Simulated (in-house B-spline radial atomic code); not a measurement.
# Cn³²⁺: excited configurations

Wanted: excitation energies of Cn³²⁺ as differences of total energies (ΔSCF).

Method: Dirac-Hartree-Fock, average of configuration, Fermi nucleus, basis-set limit. Code: in-house B-spline radial atomic code version 1.

## (1) The system

```
element       : copernicium (Z = 112)
charge        : +32
electrons     : 80
configuration : [Xe] 4f14 5d10 5f1 6s1
Hamiltonian   : Dirac-Coulomb
nucleus       : Fermi, rms radius 6.072 fm
```

The outer shells:

[Xe] 4f14 5d10 5f1 6s1
```
[Xe] core
4f [↑↓][↑↓][↑↓][↑↓][↑↓][↑↓][↑↓]
5d [↑↓][↑↓][↑↓][↑↓][↑↓]
5f [↑ ][  ][  ][  ][  ][  ][  ]
6s [↑ ]
```

The boxes draw the filling by Hund's rule, which heavy ions in jj coupling don't follow; these runs average over all states of the configuration.

The configuration is taken from the isoelectronic series, and need not be the lowest at this charge.

Settings of the run:

```ini
Z = 112
electrons = 80.0
configuration = [Xe] 4f14 5d10 5f1 6s1
hamiltonian = dirac
method = hf
spin_polarised = False
nucleus = fermi
rms_radius = 6.071585889341805
mass_number = 285
atomic_mass = 285.177227
speed_of_light = 137.035999084
```

This reference run was done before. Its total energy is -46893.875494 hartree, and its levels are (the highest eight at most):

```
orbital  occupation  energy (eV)  <r> (bohr)
  5s1/2           2     -1694.69      0.4444
  5p1/2           2     -1577.47      0.4495
  5p3/2           4     -1340.02      0.5178
  5d3/2           4     -1159.99      0.5335
  5d5/2           6     -1122.93      0.5520
  5f5/2    0.428571      -917.48      0.5775
  5f7/2    0.571429      -908.30      0.5857
  6s1/2           1      -891.83      0.7724
```

## (2) Run with [Xe] 4f14 5d10 6s1 10g1

Changes to the settings of step 1:

```diff
@@ -2,3 +2,3 @@
 electrons = 80.0
-configuration = [Xe] 4f14 5d10 5f1 6s1
+configuration = [Xe] 4f14 5d10 6s1 10g1
 hamiltonian = dirac
```

The program writes no log. Results of the run, from its result record (rounded, main fields):

```text
{
  "status": "converged",
  "iterations": 9,
  "energy [hartree]": {"total": -46866.283142, "kinetic": 66992.5437182, "nuclear": -126935.706021, "coulomb": 13710.7513958, "exact_exchange": -633.872234771},
  "breit [hartree]": {"gaunt": 88.50619, "retardation": -8.940147, "frequency_dependence": -2.554389},
  "qed [hartree]": {"uehling": -30.9803, "wichmann_kroll": 1.957453},
  "recoil [hartree]": 0.0438143,
  "orbitals [hartree, bohr; first row names the columns]": [
    ["name", "occ", "eps", "<r>"],
    ["1s1/2", 2.0, -7107.2517, 0.009823],
    ["2s1/2", 2.0, -1481.3656, 0.040268],
    ["2p1/2", 2.0, -1442.1748, 0.031274],
    ["2p3/2", 4.0, -1043.6099, 0.044632],
    ["3s1/2", 2.0, -427.2752, 0.10668],
    ["3p1/2", 2.0, -408.4465, 0.098684],
    ["3p3/2", 4.0, -311.33931, 0.12233],
    ["3d3/2", 4.0, -282.30227, 0.10439],
    ["3d5/2", 6.0, -265.79951, 0.11082],
    ["4s1/2", 2.0, -148.96561, 0.22836],
    ["4p1/2", 2.0, -139.77355, 0.22388],
    ["4p3/2", 4.0, -111.57992, 0.2655],
    ["4d3/2", 4.0, -97.352597, 0.25655],
    ["4d5/2", 6.0, -92.747463, 0.26759],
    ["5s1/2", 2.0, -63.504602, 0.44339],
    ["5p1/2", 2.0, -59.185423, 0.44825],
    ["5p3/2", 4.0, -50.38998, 0.51578],
    ["4f5/2", 6.0, -74.145398, 0.24666],
    ["4f7/2", 8.0, -72.796631, 0.25176],
    ["5d3/2", 4.0, -43.740055, 0.53079],
    ["5d5/2", 6.0, -42.361091, 0.54903],
    ["6s1/2", 1.0, -33.673864, 0.76645],
    ["10g7/2", 0.44444, -5.8976244, 3.8867],
    ["10g9/2", 0.55556, -5.8913584, 3.8913]
  ],
  "sum_r [bohr^k]": {"-1": 1134.245, "1": 24.33555, "2": 25.72531},
  "energy_minus_base [hartree]": 27.592352
}
```

Wall time 7.5 s (1 thread, shared host).

energy_minus_base is the energy less that of the reference run.

## (3) Run with [Xe] 4f14 5d9 5f1 6s1 6d1

Changes to the settings of step 2:

```diff
@@ -2,3 +2,3 @@
 electrons = 80.0
-configuration = [Xe] 4f14 5d10 6s1 10g1
+configuration = [Xe] 4f14 5d9 5f1 6s1 6d1
 hamiltonian = dirac
```

Result record:

```text
{
  "status": "converged",
  "iterations": 9,
  "energy [hartree]": {"total": -46876.5765094, "kinetic": 67001.5217362, "nuclear": -127013.919421, "coulomb": 13768.0829796, "exact_exchange": -632.261804018},
  "breit [hartree]": {"gaunt": 88.48863, "retardation": -8.93811, "frequency_dependence": -2.553944},
  "qed [hartree]": {"uehling": -30.98019, "wichmann_kroll": 1.957447},
  "recoil [hartree]": 0.04382098,
  "orbitals [hartree, bohr; first row names the columns]": [
    ["name", "occ", "eps", "<r>"],
    ["1s1/2", 2.0, -7106.552, 0.009823],
    ["2s1/2", 2.0, -1480.6374, 0.040268],
    ["2p1/2", 2.0, -1441.456, 0.031273],
    ["2p3/2", 4.0, -1042.8745, 0.044631],
    ["3s1/2", 2.0, -426.48969, 0.10668],
    ["3p1/2", 2.0, -407.6656, 0.098682],
    ["3p3/2", 4.0, -310.55549, 0.12233],
    ["3d3/2", 4.0, -281.52215, 0.10439],
    ["3d5/2", 6.0, -265.0171, 0.11082],
    ["4s1/2", 2.0, -148.20068, 0.22839],
    ["4p1/2", 2.0, -139.00653, 0.22392],
    ["4p3/2", 4.0, -110.82698, 0.26556],
    ["4d3/2", 4.0, -96.591995, 0.25693],
    ["4d5/2", 6.0, -91.989692, 0.26802],
    ["5s1/2", 2.0, -62.759291, 0.44343],
    ["5p1/2", 2.0, -58.428546, 0.44828],
    ["5p3/2", 4.0, -49.637067, 0.51612],
    ["4f5/2", 6.0, -73.391223, 0.24673],
    ["4f7/2", 8.0, -72.043904, 0.25184],
    ["5d3/2", 3.6, -43.06615, 0.53096],
    ["5d5/2", 5.4, -41.692595, 0.54922],
    ["5f5/2", 0.42857, -34.092796, 0.57404],
    ["5f7/2", 0.57143, -33.749896, 0.58199],
    ["6s1/2", 1.0, -33.04596, 0.76927],
    ["6d3/2", 0.4, -24.805178, 0.93583],
    ["6d5/2", 0.6, -24.24758, 0.95861]
  ],
  "sum_r [bohr^k]": {"-1": 1134.943, "1": 21.44417, "2": 9.72571},
  "energy_minus_base [hartree]": 17.2989846
}
```

Run time: 2.3 s. Hardware: 1 thread, shared host.

Radial density 4πr²n(r) and radial functions P(r) = rR(r):

```
r (bohr)      4πr²n    5f7/2    6s1/2    6d5/2
 0.00118      86.51   0.0000   0.2086   0.0000
 0.00179      123.7   0.0000   0.2396   0.0002
 0.00272      164.3   0.0000   0.2569   0.0005
 0.00413      195.9   0.0000   0.2430   0.0016
 0.00628      202.7   0.0001   0.1735   0.0051
 0.00954      182.4   0.0005   0.0279   0.0151
  0.0145      170.3   0.0024  -0.1806   0.0421
  0.0220      203.9   0.0101  -0.3491   0.1066
  0.0335      225.4   0.0394  -0.2719   0.2339
  0.0509      189.7   0.1325   0.1606   0.3997
  0.0774      222.0   0.3648   0.5036   0.4258
   0.118      190.6   0.7452  -0.0286   0.0211
   0.179      164.9   0.9224  -0.6830  -0.5589
   0.272      141.0   0.2469   0.2887  -0.2133
   0.413      64.95  -1.0810   0.7963   0.7916
   0.628      35.54  -1.4552  -1.0187   0.0177
   0.955      5.322  -0.5792  -1.1609  -1.2973
    1.45     0.3181  -0.0544  -0.1752  -0.5480
    2.21  0.0006521  -0.0006  -0.0026  -0.0272
    3.36  3.307e-09   0.0000   0.0000  -0.0001
```

On the record's full grid the radial density has clear maxima near r = 0.0051, 0.034, 0.096, 0.22 bohr.

X-ray form factor of the spherical density:

```
sinθ/λ (1/Å)  f (electrons)
           0         80.000
         0.1         79.291
         0.2         77.246
         0.3         74.099
         0.4         70.167
         0.6         61.268
         0.8         52.639
           1         45.272
         1.4         34.619
         1.8         27.527
         2.5         19.150
           4         12.071
           6          7.484
```

## (4) [Xe] 4f13 5d10 5f1 6s1 8s1

Changes to the settings of step 3:

```diff
@@ -2,3 +2,3 @@
 electrons = 80.0
-configuration = [Xe] 4f14 5d9 5f1 6s1 6d1
+configuration = [Xe] 4f13 5d10 5f1 6s1 8s1
 hamiltonian = dirac
```

Result record:

```text
{
  "status": "converged",
  "iterations": 12,
  "energy [hartree]": {"total": -46836.7978171, "kinetic": 66972.7601763, "nuclear": -126831.257765, "coulomb": 13650.5506865, "exact_exchange": -628.850914911},
  "breit [hartree]": {"gaunt": 88.49668, "retardation": -8.941746, "frequency_dependence": -2.555756},
  "qed [hartree]": {"uehling": -30.98931, "wichmann_kroll": 1.957987},
  "recoil [hartree]": 0.04383825,
  "orbitals [hartree, bohr; first row names the columns]": [
    ["name", "occ", "eps", "<r>"],
    ["1s1/2", 2.0, -7108.2589, 0.009823],
    ["2s1/2", 2.0, -1482.4652, 0.04027],
    ["2p1/2", 2.0, -1443.2487, 0.031275],
    ["2p3/2", 4.0, -1044.719, 0.044634],
    ["3s1/2", 2.0, -428.44671, 0.10667],
    ["3p1/2", 2.0, -409.60961, 0.098675],
    ["3p3/2", 4.0, -312.48198, 0.1223],
    ["3d3/2", 4.0, -283.44753, 0.10436],
    ["3d5/2", 6.0, -266.94343, 0.11078],
    ["4s1/2", 2.0, -149.79866, 0.22793],
    ["4p1/2", 2.0, -140.6056, 0.22342],
    ["4p3/2", 4.0, -112.25154, 0.26475],
    ["4d3/2", 4.0, -98.028896, 0.25564],
    ["4d5/2", 6.0, -93.385833, 0.26658],
    ["5s1/2", 2.0, -63.689766, 0.44134],
    ["5p1/2", 2.0, -59.361455, 0.44598],
    ["5p3/2", 4.0, -50.450418, 0.5131],
    ["4f5/2", 5.5714, -74.960246, 0.2452],
    ["4f7/2", 7.4286, -73.596334, 0.25023],
    ["5d3/2", 4.0, -43.797417, 0.52743],
    ["5d5/2", 6.0, -42.396064, 0.54558],
    ["5f5/2", 0.42857, -34.803277, 0.5678],
    ["5f7/2", 0.57143, -34.450636, 0.57575],
    ["6s1/2", 1.0, -33.109375, 0.76059],
    ["8s1/2", 1.0, -15.007031, 1.715]
  ],
  "sum_r [bohr^k]": {"-1": 1133.313, "1": 22.39011, "2": 12.12207},
  "energy_minus_base [hartree]": 57.0776768
}
```

It took 2.4 s on 1 thread, shared host.

## (5) [Xe] 4f14 5d9 5f1 6s1 7f1

Changes to the settings of step 4:

```diff
@@ -2,3 +2,3 @@
 electrons = 80.0
-configuration = [Xe] 4f13 5d10 5f1 6s1 8s1
+configuration = [Xe] 4f14 5d9 5f1 6s1 7f1
 hamiltonian = dirac
```

Result record:

```text
{
  "status": "converged",
  "iterations": 14,
  "energy [hartree]": {"total": -46866.4913634, "kinetic": 66991.1421012, "nuclear": -126962.329604, "coulomb": 13736.659488, "exact_exchange": -631.963348516},
  "breit [hartree]": {"gaunt": 88.47397, "retardation": -8.935643, "frequency_dependence": -2.553874},
  "qed [hartree]": {"uehling": -30.98072, "wichmann_kroll": 1.957479},
  "recoil [hartree]": 0.0438096,
  "orbitals [hartree, bohr; first row names the columns]": [
    ["name", "occ", "eps", "<r>"],
    ["1s1/2", 2.0, -7107.0171, 0.009823],
    ["2s1/2", 2.0, -1481.0924, 0.040267],
    ["2p1/2", 2.0, -1441.9148, 0.031273],
    ["2p3/2", 4.0, -1043.3259, 0.04463],
    ["3s1/2", 2.0, -426.90882, 0.10668],
    ["3p1/2", 2.0, -408.08794, 0.098679],
    ["3p3/2", 4.0, -310.97042, 0.12233],
    ["3d3/2", 4.0, -281.94263, 0.10439],
    ["3d5/2", 6.0, -265.43511, 0.11082],
    ["4s1/2", 2.0, -148.59573, 0.22838],
    ["4p1/2", 2.0, -139.40147, 0.22391],
    ["4p3/2", 4.0, -111.21761, 0.26553],
    ["4d3/2", 4.0, -96.981602, 0.2569],
    ["4d5/2", 6.0, -92.377791, 0.26799],
    ["5s1/2", 2.0, -63.118127, 0.44328],
    ["5p1/2", 2.0, -58.785067, 0.44812],
    ["5p3/2", 4.0, -49.984009, 0.51581],
    ["4f5/2", 6.0, -73.78452, 0.24667],
    ["4f7/2", 8.0, -72.436556, 0.25179],
    ["5d3/2", 3.6, -43.407601, 0.53052],
    ["5d5/2", 5.4, -42.030867, 0.5487],
    ["5f5/2", 0.42857, -33.972339, 0.57369],
    ["5f7/2", 0.57143, -33.614697, 0.58195],
    ["6s1/2", 1.0, -33.321197, 0.76702],
    ["7f5/2", 0.42857, -14.90547, 1.5497],
    ["7f7/2", 0.57143, -14.831716, 1.5596]
  ],
  "sum_r [bohr^k]": {"-1": 1134.483, "1": 22.04001, "2": 11.43028},
  "energy_minus_base [hartree]": 27.3841306
}
```

Wall time 3 s (1 thread, shared host).

## (6) Configuration [Xe] 4f14 5d9 5f1 6s1 8s1

Changes to the settings of step 5:

```diff
@@ -2,3 +2,3 @@
 electrons = 80.0
-configuration = [Xe] 4f14 5d9 5f1 6s1 7f1
+configuration = [Xe] 4f14 5d9 5f1 6s1 8s1
 hamiltonian = dirac
```

Result record:

```text
{
  "status": "converged",
  "iterations": 12,
  "energy [hartree]": {"total": -46866.6576935, "kinetic": 66995.4870159, "nuclear": -126960.304694, "coulomb": 13730.1284438, "exact_exchange": -631.968459054},
  "breit [hartree]": {"gaunt": 88.48398, "retardation": -8.936725, "frequency_dependence": -2.553699},
  "qed [hartree]": {"uehling": -30.98619, "wichmann_kroll": 1.95779},
  "recoil [hartree]": 0.04381687,
  "orbitals [hartree, bohr; first row names the columns]": [
    ["name", "occ", "eps", "<r>"],
    ["1s1/2", 2.0, -7107.0759, 0.009823],
    ["2s1/2", 2.0, -1481.1762, 0.040267],
    ["2p1/2", 2.0, -1441.9905, 0.031273],
    ["2p3/2", 4.0, -1043.4092, 0.04463],
    ["3s1/2", 2.0, -427.00684, 0.10668],
    ["3p1/2", 2.0, -408.18192, 0.098679],
    ["3p3/2", 4.0, -311.06471, 0.12233],
    ["3d3/2", 4.0, -282.03596, 0.10439],
    ["3d5/2", 6.0, -265.52883, 0.11082],
    ["4s1/2", 2.0, -148.68749, 0.22836],
    ["4p1/2", 2.0, -139.48985, 0.2239],
    ["4p3/2", 4.0, -111.30298, 0.26551],
    ["4d3/2", 4.0, -97.066545, 0.25688],
    ["4d5/2", 6.0, -92.462052, 0.26797],
    ["5s1/2", 2.0, -63.197072, 0.44322],
    ["5p1/2", 2.0, -58.859148, 0.44806],
    ["5p3/2", 4.0, -50.055355, 0.51572],
    ["4f5/2", 6.0, -73.870022, 0.24665],
    ["4f7/2", 8.0, -72.521673, 0.25176],
    ["5d3/2", 3.6, -43.476594, 0.5304],
    ["5d5/2", 5.4, -42.099212, 0.54856],
    ["5f5/2", 0.42857, -34.497897, 0.57269],
    ["5f7/2", 0.57143, -34.153329, 0.5806],
    ["6s1/2", 1.0, -32.966752, 0.76357],
    ["8s1/2", 1.0, -14.970725, 1.7189]
  ],
  "sum_r [bohr^k]": {"-1": 1134.465, "1": 22.19636, "2": 11.97045},
  "energy_minus_base [hartree]": 27.2178005
}
```

It took 2.5 s on 1 thread, shared host.

## (7) The excitation energies

| net move | configuration | energy above the reference (eV) | largest <r> (bohr) |
| --- | --- | --- | --- |
| 5d → 6d | [Xe] 4f14 5d9 5f1 6s1 6d1 | 470.73 | 0.959 |
| 5d → 8s | [Xe] 4f14 5d9 5f1 6s1 8s1 | 740.63 | 1.72 |
| 5d → 7f | [Xe] 4f14 5d9 5f1 6s1 7f1 | 745.16 | 1.56 |
| 5f → 10g | [Xe] 4f14 5d10 6s1 10g1 | 750.83 | 3.89 |
| 4f → 8s | [Xe] 4f13 5d10 5f1 6s1 8s1 | 1553.16 | 1.71 |

Quantum defects of the promoted electron, δ = n − ζ/√(−2ε) with ζ = 33 and ε its orbital energy in hartree:

| promotion | δ |
| --- | --- |
| 5d → 8s | 1.969 |
| 5d → 7f | 0.947 |
| 5f → 10g | 0.389 |
| 4f → 8s | 1.976 |

What this shows: At the bottom stands 5d → 6d (470.73 eV), at the top 4f → 8s (1553.16 eV). Koopmans' estimate of the ionisation threshold is 891.83 eV; 1 configuration exceeds it by over 2 % and could autoionise. Two partly filled shells share a symmetry and can mix in the average, which may lower the energy, for: 5d → 6d; 5d → 8s; 5d → 7f; 4f → 8s. These are averages over configurations, without correlation, not spectroscopic levels.
